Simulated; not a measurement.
Run this with the Python package of the program (0.2.0) and show what comes out.

`prototypes_zr3ag.py`
```python
# -*- coding: utf-8 -*-
import warnings

import dft as az
import numpy as np
import pandas as pd
import spglib


def cu3au(A, B, a):
    return (
        az.Lattice.cubic(a)
        .space_group(221)
        .atom(A, (0, 0, 0))
        .atom(B, (0, 0.5, 0.5))
    )


def fe3al(a_site, b_site, a):
    return (
        az.Lattice.fcc(a)
        .space_group(225)
        .atom(a_site, (0, 0, 0))
        .atom(b_site, (0.5, 0.5, 0.5))
        .atom(b_site, (0.25, 0.25, 0.25))
        .primitive()
    )


def reo3(a_site, b_site, a):
    return (
        az.Lattice.cubic(a)
        .space_group(221)
        .atom(a_site, (0, 0, 0))
        .atom(b_site, (0.5, 0, 0))
    )


def run_phase(name, crystal, relax=True):
    calc = (
        crystal.calculation()
        .basis(420)
        .functional("lda")
        .kpoints(spacing=0.27)
        .occupations("gaussian", width=0.05)
        .stress()
        .band_table()
    )
    if relax:
        calc = calc.relax(force_tolerance=0.01, max_steps=30, cell=True)
    return calc.run(threads=1)

def bulk_modulus(name, outcome, step=0.015):
    # B = -V dP/dV from the pressures of two uniformly scaled cells, atoms held at their fractions
    pressure = []
    for factor in (1 - step, 1.0, 1 + step):
        cell = az.Crystal(lattice=az.Lattice.of(outcome.lattice.cell_ang * factor ** (1 / 3)))
        for site in outcome.report["lattice"]["sites"]:
            cell = cell.atom(site["symbol"], site["position_frac"])
        pressure.append(np.trace(run_phase(name, cell, relax=False).report["stress_gpa"]) / 3)
    slope, bend = (pressure[0] - pressure[2]) / (2 * step), abs(pressure[0] + pressure[2] - 2 * pressure[1])
    # a jump of mesh or basis between the cells shows as a kink: no modulus then
    return float(slope) if bend < 12 * step**2 * abs(slope) + 0.15 and abs(pressure[1]) < 1.5 else float("nan")

def relaxed_twice(name, crystal):
    # the second pass draws mesh and plane waves anew for the relaxed cell
    first = run_phase(name, crystal)
    again = az.Crystal(lattice=az.Lattice.of(first.lattice.cell_ang))
    for site in first.report["lattice"]["sites"]:
        again = again.atom(site["symbol"], site["position_frac"])
    return run_phase(name, again)


def pressure_gpa(outcome):
    return float(np.trace(outcome.report["stress_gpa"]) / 3)


def space_group(outcome):
    sites = outcome.report["lattice"]["sites"]
    kinds = sorted({site["symbol"] for site in sites})
    cell = (outcome.lattice.cell_ang, [site["position_frac"] for site in sites], [kinds.index(site["symbol"]) for site in sites])
    return spglib.get_spacegroup(cell, symprec=0.01)


def volume_per_atom(outcome):
    return abs(np.linalg.det(outcome.lattice.cell_ang)) / len(outcome.lattice.sites)


def main():
    warnings.simplefilter("ignore")

    phases = {}
    phases["Cu3Au"] = cu3au("Ag", "Zr", 4.42)
    phases["Fe3Al"] = fe3al("Ag", "Zr", 7.01)
    phases["ReO3"] = reo3("Ag", "Zr", 4.82)

    done = {}
    for name, crystal in phases.items():
        done[name] = relaxed_twice(name, crystal)
        print(f"{name}: {done[name].report['energy_sigma0_ev']:.4f} eV, {len(done[name].lattice.sites)} atoms")

    energy = {name: o.report["energy_sigma0_ev"] / len(o.lattice.sites) for name, o in done.items()}
    lowest = min(energy.values())
    rows = [(name, len(o.lattice.sites), 1000 * (energy[name] - lowest), pressure_gpa(o), space_group(o), volume_per_atom(o), bulk_modulus(name, o)) for name, o in done.items()]
    rows.sort(key=lambda row: row[2])
    print(pd.DataFrame(rows, columns=["phase", "atoms", "dE (meV/atom)", "P (GPa)", "space group", "V (A^3/atom)", "B (GPa)"]).round(4).to_string(index=False))
    print("order:", " < ".join(row[0] for row in rows))


if __name__ == "__main__":
    main()
```

Output of `python prototypes_zr3ag.py`:
```text
Cu3Au: -19690.6670 eV, 4 atoms
Fe3Al: -19690.4500 eV, 4 atoms
ReO3: -19683.5483 eV, 4 atoms
phase  atoms  dE (meV/atom)  P (GPa) space group  V (A^3/atom)  B (GPa)
Cu3Au      4         0.0000  -0.0030 Pm-3m (221)       19.8678 111.8887
Fe3Al      4        54.2397  -0.0013 Fm-3m (225)       19.5096 115.0711
 ReO3      4      1779.6574   0.0320 Pm-3m (221)       33.5403  66.2435
order: Cu3Au < Fe3Al < ReO3
```

What to keep in mind:
- Total energies depend on the potentials; only differences at equal settings carry meaning.
- No spin polarisation was allowed.
- Pressure is positive in compression.
- The cells are built on prototypes, so most aren't the phase found in nature. Rows bear the name of their start, and a relaxation keeps or raises the symmetry. Differences under about 40 meV an atom lie within the error of mesh and functional.
- The whole script took 99 s on 1 thread of Arm Neoverse V1, on a shared host, peak memory 0.51 GiB.

(A comment or docstring line of the script was reworded after the run, the code is as it ran.)
